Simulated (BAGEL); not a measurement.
# BNH2Cl2 (SMILES NB(Cl)Cl) at HF/def2-SVPD (density fitting with qzvpp-jkfit)

What is the vertical singlet–triplet gap of BNH2Cl2 at HF/def2-SVPD (density fitting with qzvpp-jkfit)? 

The calculation is run with BAGEL 1.2.2.

## Step 1: The molecule

BNH2Cl2 has 6 atoms, charge 0, and is taken as a singlet. As SMILES, `NB(Cl)Cl`. The coordinates come from a PBE0-D4/def2-TZVP relaxation.

Bond lengths: N1–B2 1.384 Å, B2–Cl3 1.761 Å, B2–Cl4 1.761 Å, N1–H5 1.005 Å, N1–H6 1.005 Å. Angles: N1–B2–Cl3 120.3°, N1–B2–Cl4 120.3°, Cl3–B2–Cl4 119.5°, B2–N1–H5 122.3°, B2–N1–H6 122.3°, H5–N1–H6 115.3°.

## Step 2: A single-point energy at HF/def2-SVPD (density fitting with qzvpp-jkfit)

calc.json reads:

```json
{ "bagel": [

{
  "title": "molecule",
  "basis": "def2-svpd.json",
  "df_basis": "qzvpp-jkfit",
  "angstrom": true,
  "geometry": [
    { "atom": "N", "xyz": [       0.479500,       0.537500,       0.353200 ] },
    { "atom": "B", "xyz": [      -0.329000,      -0.400500,      -0.264400 ] },
    { "atom": "Cl", "xyz": [      -2.038200,      -0.065500,      -0.525000 ] },
    { "atom": "Cl", "xyz": [       0.342900,      -1.939100,      -0.796300 ] },
    { "atom": "H", "xyz": [       1.458300,       0.378700,       0.517300 ] },
    { "atom": "H", "xyz": [       0.128700,       1.425000,       0.668800 ] }
  ]
},

{ "title": "hf" },

{ "title": "print", "file": "orbitals.molden", "orbitals": true }

]}
```

The basis set def2-SVPD is read from a file made from the Basis Set Exchange's data (not shown).

The run is started by

```bash
BAGEL_NUM_THREADS=1 BAGEL calc.json > calc.out
```

Log:

```text
* using 1 threads per process

  ===============================================================
  ===============================================================

  *** Geometry ***

  { "atom" : "N", "xyz" : [      0.906124,      1.015728,      0.667451 ] },
  { "atom" : "B", "xyz" : [     -0.621720,     -0.756835,     -0.499644 ] },
  { "atom" : "Cl", "xyz" : [     -3.851640,     -0.123777,     -0.992106 ] },
  { "atom" : "Cl", "xyz" : [      0.647987,     -3.664368,     -1.504789 ] },
  { "atom" : "H", "xyz" : [      2.755788,      0.715639,      0.977555 ] },
  { "atom" : "H", "xyz" : [      0.243208,      2.692860,      1.263849 ] },

  Number of auxiliary basis functions:      444

  Since a DF basis is specified, we compute 2- and 3-index integrals:
    o Being stored without compression. Storage requirement is 0.043 GB

  Number of basis functions:      110
  Number of electrons      :       48

    * METHOD: MOLECULE                             0.22

  *** RHF ***

  === Nuclear Repulsion ===
   182.1343567586

      * DIIS with orbital gradients will be used.

  === RHF iteration (def2-svpd.json) ===
      0       -998.96252677          0.01400345           0.09
      1       -999.07937829          0.00825133           0.09
      2       -999.10868125          0.00125305           0.10
      3       -999.11000941          0.00025533           0.10
      4       -999.11008212          0.00007028           0.10
      5       -999.11008764          0.00002430           0.10
      6       -999.11008827          0.00001072           0.10
      7       -999.11008840          0.00000219           0.09
      8       -999.11008841          0.00000057           0.10
      9       -999.11008841          0.00000017           0.09
     10       -999.11008841          0.00000005           0.09
     11       -999.11008841          0.00000002           0.09
     12       -999.11008841          0.00000001           0.10
    * SCF iteration converged.

    * Permanent dipole moment:
           (   -0.654066,    -0.759062,    -0.499715) a.u.

    * METHOD: HF                                   1.42

    * METHOD: PRINT                                0.02

  ===============================================================
```

Run time: 1.9 s. Hardware: 1 thread of Arm Neoverse V2, shared host; peak memory 0.14 GiB.

## Step 3: The triplet, same level

calc.json reads:

```json
{ "bagel" : [

{
  "title" : "molecule",
  "basis" : "def2-svpd.json",
  "df_basis" : "qzvpp-jkfit",
  "angstrom" : true,
  "geometry" : [
    { "atom" : "N", "xyz" : [    0.479500,    0.537500,    0.353200 ] },
    { "atom" : "B", "xyz" : [   -0.329000,   -0.400500,   -0.264400 ] },
    { "atom" : "Cl", "xyz" : [   -2.038200,   -0.065500,   -0.525000 ] },
    { "atom" : "Cl", "xyz" : [    0.342900,   -1.939100,   -0.796300 ] },
    { "atom" : "H", "xyz" : [    1.458300,    0.378700,    0.517300 ] },
    { "atom" : "H", "xyz" : [    0.128700,    1.425000,    0.668800 ] }
  ]
},
{
  "title" : "uhf",
  "nopen" : 2
},
{
  "title" : "print",
  "file" : "orbitals.molden",
  "orbitals" : true
}

]}
```

The basis set def2-SVPD is read from a file made from the Basis Set Exchange's data (not shown).

The run is started by

```bash
BAGEL_NUM_THREADS=1 BAGEL calc.json > calc.out
```

Log:

```text
* using 1 threads per process

  ===============================================================
  ===============================================================

  *** Geometry ***

  { "atom" : "N", "xyz" : [      0.906124,      1.015728,      0.667451 ] },
  { "atom" : "B", "xyz" : [     -0.621720,     -0.756835,     -0.499644 ] },
  { "atom" : "Cl", "xyz" : [     -3.851640,     -0.123777,     -0.992106 ] },
  { "atom" : "Cl", "xyz" : [      0.647987,     -3.664368,     -1.504789 ] },
  { "atom" : "H", "xyz" : [      2.755788,      0.715639,      0.977555 ] },
  { "atom" : "H", "xyz" : [      0.243208,      2.692860,      1.263849 ] },

  Number of auxiliary basis functions:      444

  Since a DF basis is specified, we compute 2- and 3-index integrals:
    o Being stored without compression. Storage requirement is 0.043 GB

  Number of basis functions:      110
  Number of electrons      :       48

    * METHOD: MOLECULE                             0.20

  *** Open-shell HF ***

  === Nuclear Repulsion ===
   182.1343567586

      * DIIS with orbital gradients will be used.

  === UHF iteration (def2-svpd.json) ===
      0       -998.62935082          0.03338569           0.21
      1       -998.75928698          0.02191864           0.20
      2       -998.79443362          0.01245306           0.20
      3       -998.81304072          0.00096104           0.20
      4       -998.81355240          0.00017751           0.20
      5       -998.81362190          0.00010038           0.18
      6       -998.81365192          0.00006672           0.18
      7       -998.81366900          0.00003829           0.20
      8       -998.81367503          0.00001804           0.20
      9       -998.81367673          0.00000790           0.19
     10       -998.81367709          0.00000458           0.18
     11       -998.81367722          0.00000297           0.20
     12       -998.81367724          0.00000306           0.20
     13       -998.81367724          0.00000308           0.20
     14       -998.81367724          0.00000307           0.20
     15       -998.81367724          0.00000314           0.21
     16       -998.81367723          0.00000286           0.21
     17       -998.81367720          0.00000191           0.19
     18       -998.81367720          0.00000146           0.21
     19       -998.81367719          0.00000065           0.20
     20       -998.81367719          0.00000029           0.20
     21       -998.81367719          0.00000017           0.19
     22       -998.81367719          0.00000008           0.20
     23       -998.81367719          0.00000004           0.20
     24       -998.81367719          0.00000002           0.19
     25       -998.81367719          0.00000002           0.20
     26       -998.81367719          0.00000002           0.20
     27       -998.81367719          0.00000001           0.19
     28       -998.81367719          0.00000001           0.18
     29       -998.81367719          0.00000001           0.20
     30       -998.81367719          0.00000001           0.21
     31       -998.81367719          0.00000001           0.20
    * SCF iteration converged.

    * S^2 (UHF) is 2.0368

    * Permanent dipole moment:
           (   -0.112167,    -0.130411,    -0.085733) a.u.

    * METHOD: UHF                                  6.49

    * METHOD: PRINT                                0.02

  ===============================================================
```

It took 6.9 s on 1 thread of Arm Neoverse V2, shared host; peak memory 0.14 GiB.

## Step 4: Summary of results

At HF/def2-SVPD (density fitting with qzvpp-jkfit):

| quantity | value |
| --- | --- |
| singlet: total energy | -999.11009 Eh |
| singlet: dipole moment | 2.85 D |
| singlet: HOMO energy | -12.06 eV |
| singlet: LUMO energy | 1.56 eV |
| singlet: HOMO–LUMO gap | 13.61 eV |
| triplet: total energy | -998.81368 Eh |
| triplet: dipole moment | 0.49 D |
| triplet: ⟨S²⟩ | 2.037 |
| vertical energy of the triplet above the singlet | 8.066 eV |

At this shape the triplet lies 8.07 eV (778 kJ/mol) above the singlet.
